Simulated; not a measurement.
# Ti3Cr: a trial structure relaxed, part 2 of 2

Where does Ti3Cr go from the start given, Cu3Au (L1_2) type (Pm-3m, No. 221)?

DFT PBE, scalar-relativistic, plane waves, PAW.

**4. The relaxation**

Contents of input.yaml:

```yaml
crystal:
  lattice:
    - [4.007941017, 0.0, 0.0]
    - [0.0, 4.007941017, 0.0]
    - [0.0, 0.0, 4.007941017]
  atoms:
    - { symbol: Ti, position: [0.0, 0.5, 0.5], spin: -0.23 }
    - { symbol: Ti, position: [0.5, 0.0, 0.5], spin: -0.23 }
    - { symbol: Ti, position: [0.5, 0.5, 0.0], spin: -0.23 }
    - { symbol: Cr, position: [0.0, 0.0, 0.0], spin: 2.3 }
basis:
  ecutwfc: 420
kpoints:
  mp_grid: { grid: [12, 12, 12] }
hamiltonian:
  xc: pbe
scf:
  occupations: { method: gaussian, width: 0.1 }
output:
  forces: true
  stress: true
  eigenvalues: true
  populations: true
magnetization:
  spin_polarized: true
relax:
  adjacent_minimum: "off"
  f_tol: 0.01
  max_steps: 80
  cell: { stress_tol: 0.05 }
```

The run is started by

```
$ dft run input.yaml --threads 1 --pin off --max-ram 2560MiB --backend cpu --events-out ev --progress --plain --runs-dir out
```

The log of the run:

```text
Warning: RAYON_NUM_THREADS=1 ignored (pool sized by the plan → 1); use --threads N
Engine: dft, aarch64-unknown-linux-gnu
Pseudopotentials: kind: paw
Pseudopotential: Ti, paw, valence charge 12, recommended cutoff 420 eV (normal), Ti.paw
Pseudopotential: Cr, paw, valence charge 14, recommended cutoff 420 eV (normal), Cr.paw
Functional definition: PBE
  parameter kappa = 0.804
  parameter beta = 0.06672455060314922
  exchange = pbe_x(kappa = kappa, mu = beta*pi^2/3)
  correlation = pbe_c(beta = beta)
Crystal: 4 atoms, lattice volume = 64.382 Å³
Basis set: ecut = 420 eV, 1237 PW (Γ), exchange–correlation on 54×54×54 points (8 copies of the dense FFT grid, shifted against one another)
Bands: 32, of which v1, the nominal top of the filled ones, is band 25 counted from 1 (24 counted from 0)
Symmetry: 48 space group operations
Space group: Pm-3m (ITA 221), of the structure as read, at distance tolerance 4.0e-5 Å
Magnetic group: BNS 221.92 (UNI 1594), of the structure as read, at distance tolerance 4.0e-5 Å
k-points: 84 of 1728
Non-local potential: Ti, projectors of the file, l = 0: 3, l = 1: 2, l = 2: 3, l = 3: 1
Non-local potential: Cr, projectors of the file, l = 0: 3, l = 1: 2, l = 2: 3, l = 3: 1
PAW form: soft (Blöchl's): semilocal exchange-correlation on the pseudo side does not see the compensation charge
PAW one-centre angular grid: Ti, 590 points (default); XC on 64 Gauss nodes
PAW one-centre angular grid: Cr, 590 points (default); XC on 64 Gauss nodes
Initial density: superposition of atomic densities (chi_scale 0.1, normalization cell)
Starting moments: Σ|m| = 2.99 μB on 4 of 4 sites
Initial wavefunctions: pseudopotential atomic-orbital guess
Functional: x = pbe(κ = 0.804, μ = 0.2195149727645171), c = pbe(β = 0.06672455060314922)
SCF iter   1: F=—  HF=-10871.975890 eV  |F-HF|=—  |Δ(HF+E_count)|=         —  Δρ=1.13e-1 (↑1.13e-1 ↓6.18e-2)  dr2=2.46e1  dr2_m=4.79e-1  M=1.299 μB ∫|m|=2.180 μB  β_m=0.30  ethr=3.10e-3  ⟨swp⟩=3.4  Hψ=16611  notcnv=0
Mixer restart at iter 1: flushing history
preconditioner: auto → Kerker (q_TF=auto, 2.616 Å⁻¹)  [metal: Δε(μ)=0.005 eV  Ē_g=3.708 eV  σ=0.100 eV  W_gap=0.03  n_scr=18 (ndim 8)  ℏωp=19.6 eV  f_vac=0.000  D(μ)=6.58/eV (n_scr^D=80)]
spin=Collinear: Kerker preconditioning applied to the charge; magnetization (m = ρ↑ − ρ↓) channel mixes plain (no charge-response kernel on spin).
SCF iter   2: F=—  HF=-10876.629118 eV  |F-HF|=—  |Δ(HF+E_count)|=    4.65e0  Δρ=2.68e-2 (↑2.20e-2 ↓2.68e-2)  dr2=1.51e0  dr2_m=1.39e-2  M=1.539 μB ∫|m|=2.529 μB  β_m=0.31  ethr=3.10e-3  ⟨swp⟩=3.2  Hψ=13375  notcnv=0  defer=193
SCF iter   3: F=—  HF=-10876.060783 eV  |F-HF|=—  |Δ(HF+E_count)|=   5.68e-1  Δρ=1.66e-2 (↑1.41e-2 ↓1.66e-2)  dr2=5.70e-1  dr2_m=9.48e-3  M=1.530 μB ∫|m|=2.563 μB  β_m=0.53  ethr=3.03e-3  ⟨swp⟩=2.2  Hψ=6775  notcnv=0  defer=193
SCF iter   4: F=—  HF=-10875.907395 eV  |F-HF|=—  |Δ(HF+E_count)|=   1.53e-1  Δρ=5.88e-3 (↑5.88e-3 ↓3.59e-3)  dr2=2.07e-2  dr2_m=3.86e-3  M=1.515 μB ∫|m|=2.645 μB  β_m=0.74  ethr=1.14e-3  ⟨swp⟩=2.4  Hψ=8258  notcnv=0  defer=192
SCF iter   5: F=—  HF=-10875.977050 eV  |F-HF|=—  |Δ(HF+E_count)|=         —  Δρ=9.62e-3 (↑9.62e-3 ↓3.26e-3)  dr2=3.14e-2  dr2_m=2.38e-2  M=1.553 μB ∫|m|=2.899 μB  β_m=0.74  ethr=4.14e-5  ⟨swp⟩=2.7  Hψ=11457  notcnv=0  defer=173
Mixer restart at iter 5: flushing history
SCF iter   6: F=—  HF=-10875.982687 eV  |F-HF|=—  |Δ(HF+E_count)|=   5.64e-3  Δρ=4.05e-3 (↑1.74e-3 ↓4.05e-3)  dr2=1.25e-2  dr2_m=2.01e-3  M=1.497 μB ∫|m|=2.962 μB  β_m=0.72  ethr=4.14e-5  ⟨swp⟩=2.4  Hψ=10865  notcnv=0  defer=177
SCF iter   7: F=—  HF=-10875.985146 eV  |F-HF|=—  |Δ(HF+E_count)|=   2.46e-3  Δρ=5.26e-3 (↑5.26e-3 ↓1.72e-3)  dr2=9.27e-3  dr2_m=6.98e-3  M=1.533 μB ∫|m|=3.048 μB  β_m=0.56  ethr=2.51e-5  ⟨swp⟩=2.1  Hψ=10649  notcnv=0  defer=174
SCF iter   8: F=—  HF=-10875.983968 eV  |F-HF|=—  |Δ(HF+E_count)|=   1.18e-3  Δρ=1.57e-3 (↑4.82e-4 ↓1.57e-3)  dr2=2.73e-3  dr2_m=2.76e-4  M=1.503 μB ∫|m|=3.128 μB  β_m=0.88  ethr=1.85e-5  ⟨swp⟩=2.2  Hψ=9999  notcnv=0  defer=168
SCF iter   9: F=—  HF=-10875.984779 eV  |F-HF|=—  |Δ(HF+E_count)|=   8.11e-4  Δρ=1.08e-4 (↑1.08e-4 ↓8.73e-5)  dr2=2.04e-5  dr2_m=1.53e-6  M=1.505 μB ∫|m|=3.206 μB  β_m=0.88  ethr=5.45e-6  ⟨swp⟩=2.0  Hψ=6704  notcnv=0  defer=169
SCF iter  10: F=—  HF=-10875.984866 eV  |F-HF|=—  |Δ(HF+E_count)|=   8.67e-5  Δρ=9.69e-5 (↑9.69e-5 ↓5.11e-5)  dr2=3.02e-6  dr2_m=2.68e-6  M=1.503 μB ∫|m|=3.210 μB  β_m=0.94  ethr=4.09e-8  ⟨swp⟩=3.0  Hψ=10220  notcnv=0  defer=168
SCF iter  11: F=—  HF=-10875.984872 eV  |F-HF|=—  |Δ(HF+E_count)|=   6.25e-6  Δρ=2.83e-5 (↑2.83e-5 ↓1.99e-5)  dr2=2.92e-7  dr2_m=2.95e-7  M=1.499 μB ∫|m|=3.215 μB  β_m=0.97  ethr=6.04e-9  ⟨swp⟩=2.5  Hψ=9289  notcnv=0  defer=168
SCF iter  12: F=—  HF=-10875.984872 eV  |F-HF|=—  |Δ(HF+E_count)|=   5.89e-7  Δρ=1.08e-5 (↑6.01e-6 ↓1.08e-5)  dr2=5.50e-8  dr2_m=2.77e-8  M=1.498 μB ∫|m|=3.217 μB  β_m=0.92  ethr=5.84e-10  ⟨swp⟩=2.2  Hψ=9617  notcnv=0  defer=168
SCF iter  13: F=—  HF=-10875.984872 eV  |F-HF|=—  |Δ(HF+E_count)|=   1.27e-8  Δρ=3.33e-6 (↑3.33e-6 ↓3.33e-6)  dr2=2.28e-8  dr2_m=3.18e-9  M=1.497 μB ∫|m|=3.217 μB  β_m=0.96  ethr=1.10e-10  ⟨swp⟩=2.0  Hψ=9525  notcnv=0  defer=168
iter 14 did not close the SCF: its close was put off until two iterations running show no level that it waits for move by more than its bar (scf_convergence_deferred on its scf_iter line)
SCF iter  14: F=-10875.984872 eV  HF=-10875.984872 eV  |F-HF|=1.36e-8  |Δ(HF+E_count)|=   1.51e-8  Δρ=1.97e-6 (↑1.78e-6 ↓1.97e-6)  dr2=1.49e-8  dr2_m=1.02e-10  M=1.497 μB ∫|m|=3.217 μB  β_m=0.98  ethr=4.57e-11  ⟨swp⟩=5.0  Hψ=16418  notcnv=0
iter 15 did not close the SCF: its close was put off until two iterations running show no level that it waits for move by more than its bar (scf_convergence_deferred on its scf_iter line)
SCF iter  15: F=-10875.984872 eV  HF=-10875.984872 eV  |F-HF|=7.40e-10  |Δ(HF+E_count)|=  3.75e-10  Δρ=4.50e-7 (↑3.87e-7 ↓4.50e-7)  dr2=7.88e-10  dr2_m=4.79e-12  M=1.497 μB ∫|m|=3.217 μB  β_m=0.99  ethr=2.97e-11  ⟨swp⟩=1.4  Hψ=12110  notcnv=0
SCF iter  16: F=-10875.984872 eV  HF=-10875.984872 eV  |F-HF|=4.38e-10  |Δ(HF+E_count)|=  1.09e-11  Δρ=3.79e-7 (↑3.79e-7 ↓2.81e-7)  dr2=4.53e-10  dr2_m=2.58e-12  M=1.497 μB ∫|m|=3.217 μB  ethr=1.58e-12  ⟨swp⟩=1.0  Hψ=11424  notcnv=0
SCF 1 converged in 16 iterations: F = -10875.984872 eV  dr2 = 4.53e-10
relax step   1: F+E_penalty+E_count = -10875.98487248 eV  Δ(F+E_penalty+E_count) = +0.000e0 eV  max|allowed force component| = 2.745e-29 eV/Å  Δτ_max = 0.0000 Å  P = +0.945 GPa  Ω = 64.382 Å³  (16 SCF iters, dr2 threshold 1.00e-7 eV, accepted)
[... 19 lines left out ...]
relax step   2: F+E_penalty+E_count = -10875.98614469 eV  Δ(F+E_penalty+E_count) = -1.272e-3 eV  max|allowed force component| = 1.202e-29 eV/Å  Δτ_max = 0.0000 Å  P = -0.419 GPa  Ω = 65.267 Å³  energy of the carried Pulay correction = -1.443e-4 eV  (9 SCF iters, dr2 threshold 4.00e-7 eV, accepted)
[... 14 lines left out ...]
relax step   3: F+E_penalty+E_count = -10875.98655327 eV  Δ(F+E_penalty+E_count) = -4.086e-4 eV  max|allowed force component| = 3.648e-30 eV/Å  Δτ_max = 0.0000 Å  P = -0.004 GPa  Ω = 64.992 Å³  energy of the carried Pulay correction = -9.971e-5 eV  (9 SCF iters, dr2 threshold 4.00e-7 eV, accepted)
[... 13 lines left out ...]
relax step   4: F+E_penalty+E_count = -10875.98664496 eV  Δ(F+E_penalty+E_count) = -9.169e-5 eV  max|allowed force component| = 6.179e-30 eV/Å  Δτ_max = 0.0000 Å  P = -0.003 GPa  Ω = 64.992 Å³  stress off target by 3.26e-3 GPa  SCF on the basis re-selected at this cell (its energy is not comparable with the rows above)  (9 SCF iters)
basis re-selected at this cell: Δ(F+E_penalty+E_count) = -9.169e-5 eV, ΔP = +0.001 GPa vs the last step (what re-selecting the basis moved, of the pressure what is left beyond the Pulay correction that the steps carried, after the strain that the cell walked since its last selection, with what the two solves' SCF thresholds leave and, on support functions, any second-order correction that the steps lacked; it is no measure of the basis error at this ecutwfc). This SCF's stress stands 3.26e-3 GPa from its target on what of the cell is left free (relax.cell.stress_tol is 5.00e-2 GPa) and its largest allowed force component is 6.18e-30 eV/Å (relax.f_tol is 1.00e-2 eV/Å): within both
SCF converged after 9 iterations
Magnetization: 1.5396 μB (25.7698 up, 24.2302 down)
Absolute magnetization: 3.3247 μB (∫|ρ↑−ρ↓|, with the PAW one-centre terms)
Spin contamination: 0.7026 ħ² per cell (⟨S²⟩ above its minimum at these occupations)
Per-site moments (μB) at R_I (Å): [(-0.2323436674568635, 1.1727256201307041), (-0.23234366745686388, 1.1727256201307041), (-0.23234366745686402, 1.1727256201307041), (2.243002305397922, 1.1727256201307041)]
Free energy (F): -10875.986645 eV
Harris-Foulkes:  -10875.986645 eV  (|F-HF|=3.46e-11)
Internal energy: -10875.952847 eV  (E = F + TS)
E sigma→0 (E₀):  -10875.969746 eV
Entropy (-TS):   -0.033798 eV (-8.450 meV/atom)
Fermi energy:    13.998225 eV
--- Per-component energies (eV) ---
  E_band       = -657.091438
  E_kinetic    = 1159.668358
  E_local      = -3828.134405  (includes V_loc(G=0)·N_el)
  E_nonlocal   = 104.926212
  E_hartree    = 1601.930467
  E_xc         = -431.480742
  E_vxc        = -543.129823  (∫ρ·V_xc dr)
  E_paw        = -4339.293832  (= ΣΔE_a)
  E_vpaw       = -754.283482  (= ΣTr[D̂ρ^β])
  E_aug_tail   = 0.000646  (compensation charges beyond the density's cutoff)
  E_ewald      = -5143.569551
  E_smearing   = -0.033798  (= −TS)
  E_closure    = -0.000000  (closes the sum)
  Σ components = -10875.986645   (vs F -10875.986645, Δ=0.00e0)
--- Forces (eV/Å), atoms counted from 1 ---
  atom   1  Ti    -0.00000000    -0.00000000    -0.00000000
  atom   2  Ti    -0.00000000     0.00000000     0.00000000
  atom   3  Ti    -0.00000000     0.00000000    -0.00000000
  atom   4  Cr    -0.00000000    -0.00000000     0.00000000
  max |Σ_I F_I| component: 2.24e-29 eV/Å
--- Stress (GPa, compression-positive) ---
       -0.003264       0.000000      -0.000000
        0.000000      -0.003264      -0.000000
        0.000000      -0.000000      -0.003264
  P = ⅓ Tr σ = -0.0033 GPa (-0.033 kbar)
--- Band table (eV; the first three rows and the last of 168) ---
  k-point 0 ↑: bands = ["-58.2321", "-42.5233", "-42.3651", "-42.3651", "-29.5760", "-29.5760", "-29.5760", "-18.9868", "-18.9868", "-18.9868", "-18.6357", "-18.6357", "-18.6357", "-18.4491", "-18.4491", "-18.4491", "7.6178", "10.9759", "10.9759", "11.0709", "11.7421", "11.7421", "11.7421", "14.3002", "14.3002", "14.3002", "15.4396", "15.4396", "16.8425", "16.8425", "16.8425", "16.9316"]
[... 3 lines left out ...]
--- Relaxed structure (3 steps of the walk, 3 accepted, 1 SCFs on fresh bases) ---
  F+E_penalty+E_count = -10875.98664496 eV   max|allowed force component| = 6.179e-30 eV/Å   (the final SCF, on the basis selected at the relaxed cell)
  cell:  # Å, volume = 64.9924 Å³
    - [4.020568428924218, -1.6049416203226966e-34, -1.925929944387236e-34]
    - [-1.6049416203226966e-34, 4.020568428924218, 6.419766481290786e-35]
    - [-1.6049416203226964e-34, 9.62964972193618e-35, 4.020568428924218]
  atoms:
    - { symbol: Ti, position: [4.004404290171075e-36, 0.5, 0.5] }
    - { symbol: Ti, position: [0.5, 2.878165583557305e-36, 0.5] }
    - { symbol: Ti, position: [0.5, 0.5, 7.508258044027278e-37] }
    - { symbol: Cr, position: [6.00660643522651e-36, -1.1262387066223056e-36, 7.508258044091039e-37] }
--- Löwdin populations: 4 sites ---
  site symbol       q [e]    m [muB]
     0     Ti     11.8222    -0.2971
     1     Ti     11.8222    -0.2971
     2     Ti     11.8222    -0.2971
     3     Cr     14.0239     2.4524
  spilling = 0.010190 (of n_electrons = 50.000000)
```

Run time: 2.4 min. Hardware: 1 thread of Arm Neoverse V1, shared host; peak memory 0.55 GiB.

The steps of the relaxation:

| step | E - E(step 1) (eV/cell) | largest force component (eV/Å) | pressure (GPa) | volume (Å³) |
| --- | --- | --- | --- | --- |
| 1 | 0.0000 | 0.0000 | 0.94 | 64.38 |
| 2 | -0.0013 | 0.0000 | -0.42 | 65.27 |
| 3 | -0.0017 | 0.0000 | 0.00 | 64.99 |
| 4 | -0.0018 | 0.0000 | 0.00 | 64.99 |

Step 1 is the start. Step 4 repeats the geometry before it on a plane-wave basis chosen anew for that cell, so its energy need not be comparable with the rows above.

|  | before | after | change |
| --- | --- | --- | --- |
| a (Å) | 4.008 | 4.021 | +0.3 % |
| b (Å) | 4.008 | 4.021 | +0.3 % |
| c (Å) | 4.008 | 4.021 | +0.3 % |
| volume (Å³/atom) | 16.10 | 16.25 | +0.9 % |
| shortest distance (Å) | 2.834 | 2.843 | +0.3 % |
| space group (0.01 Å) | Pm-3m | Pm-3m | same |

Forces and stress were held to the start's 48 operations: a distortion of lower symmetry was not tested.

Site by site:

| atom | moment in the atom's sphere (μB) | Löwdin electrons |
| --- | --- | --- |
| Ti1 | -0.23 | 11.82 |
| Ti2 | -0.23 | 11.82 |
| Ti3 | -0.23 | 11.82 |
| Cr4 | 2.24 | 14.02 |

The Löwdin counts miss 0.51 of the 50 electrons, which the atomic orbitals do not span, so they are no charges.

**5. Changing settings: starting moments, mp_grid.shift [0.5, 0.5, 0.5]**

Contents of input.yaml:

```yaml
crystal:
  lattice:
    - [4.0205684289, 0.0, 0.0]
    - [0.0, 4.0205684289, 0.0]
    - [0.0, 0.0, 4.0205684289]
  atoms:
    - { symbol: Ti, position: [0.0, 0.5, 0.5], spin: -2.0 }
    - { symbol: Ti, position: [0.5, 0.0, 0.5], spin: 1.0 }
    - { symbol: Ti, position: [0.5, 0.5, 0.0], spin: 0.5 }
    - { symbol: Cr, position: [0.0, 0.0, 0.0], spin: -0.5 }
basis:
  ecutwfc: 420
kpoints:
  mp_grid: { grid: [12, 12, 12], shift: [0.5, 0.5, 0.5] }
hamiltonian:
  xc: pbe
scf:
  occupations: { method: gaussian, width: 0.1 }
output:
  forces: true
  eigenvalues: true
  stress: true
magnetization:
  spin_polarized: true
```

The run is started by

```
$ dft run input.yaml --threads 1 --pin off --max-ram 2560MiB --backend cpu --events-out ev --progress --plain --runs-dir out
```

The log of the run, shortened:

```text
Warning: RAYON_NUM_THREADS=1 ignored (pool sized by the plan → 1); use --threads N
[...]
Pseudopotentials: kind: paw
Pseudopotential: Ti, paw, valence charge 12, recommended cutoff 420 eV (normal), Ti.paw
Pseudopotential: Cr, paw, valence charge 14, recommended cutoff 420 eV (normal), Cr.paw
Functional definition: PBE
[...]
Crystal: 4 atoms, lattice volume = 64.992 Å³
Basis set: ecut = 420 eV, 1309 PW (Γ), exchange–correlation on 54×54×54 points (8 copies of the dense FFT grid, shifted against one another)
Bands: 33, of which v1, the nominal top of the filled ones, is band 25 counted from 1 (24 counted from 0)
Symmetry: 8 space group operations
Space group: Pmmm (ITA 47), of the structure as read, at distance tolerance 4.0e-5 Å
Magnetic group: BNS 47.249 (UNI 347), of the structure as read, at distance tolerance 4.0e-5 Å
k-points: 216 of 1728
[...]
Starting moments: Σ|m| = 4 μB on 4 of 4 sites
[...]
Absolute magnetization: 3.2681 μB (∫|ρ↑−ρ↓|, with the PAW one-centre terms)
Spin contamination: 0.6593 ħ² per cell (⟨S²⟩ above its minimum at these occupations)
Per-site moments (μB) at R_I (Å): [(0.207487563397438, 1.17272562012364), (0.20748771190085166, 1.17272562012364), (0.20748987467586077, 1.17272562012364), (-2.2542288038020564, 1.17272562012364)]
Free energy (F): -10875.988607 eV
[...]
E sigma→0 (E₀):  -10875.972487 eV
Entropy (-TS):   -0.032240 eV (-8.060 meV/atom)
Fermi energy:    13.993828 eV
[...]
--- Forces (eV/Å), atoms counted from 1 ---
  atom   1  Ti    -0.00000000     0.00000000     0.00000000
  atom   2  Ti    -0.00000000     0.00000000     0.00000000
  atom   3  Ti     0.00000000     0.00000000     0.00000000
  atom   4  Cr     0.00000000     0.00000000     0.00000000
[...]
--- Stress (GPa, compression-positive) ---
       -0.020060       0.000000       0.000000
        0.000000      -0.020066       0.000000
        0.000000       0.000000      -0.020087
  P = ⅓ Tr σ = -0.0201 GPa (-0.201 kbar)
--- Band table (eV; the first three rows and the last of 432) ---
[...]
```

It took 2 min on 1 thread of Arm Neoverse V1, shared host; peak memory 0.94 GiB.

| run | ending | energy change | pressure (GPa) | gap (eV) | abs. moment (μB) | force (eV/Å) | cycles | time |
| --- | --- | --- | --- | --- | --- | --- | --- | --- |
| step 4 | converged | 0 | 0.0 | 0.00 | 3.32 | 0.00 | - | 2.4 min |
| variant | converged | -0.5 meV/atom | 0.0 | 0.00 | 3.27 | 0.00 | 15 | 2 min |

Changing the spin start and k-point mesh moves the energy by -0.5 meV/atom, and the absolute moment goes from 3.32 to 3.27 μB.

**6. Results**

The summary covers parts 1 to 2. Changes of volume or cell count from the first structure of part 1.

Formation energies count from the elements, computed with the same settings in runs not shown here.

```
                          quantity                                                                      value
                              cell  a = 4.021 Å, b = 4.021 Å, c = 4.021 Å, α = 90.00°, β = 90.00°, γ = 90.00°
                       space group                                                            Pm-3m (No. 221)
                            volume                                                              16.25 Å³/atom
                   gap on the mesh                                                               none (metal)
formation energy from the elements                                                             +0.195 eV/atom
                    largest moment                                                                    2.24 μB
```

In words: The space group stayed Pm-3m, and from the first guess the volume went from 13.52 to 16.25 Å³/atom. The formation energy of +0.20 eV/atom is positive, so the elements lie lower than this structure; another structure of the compound can lie lower.
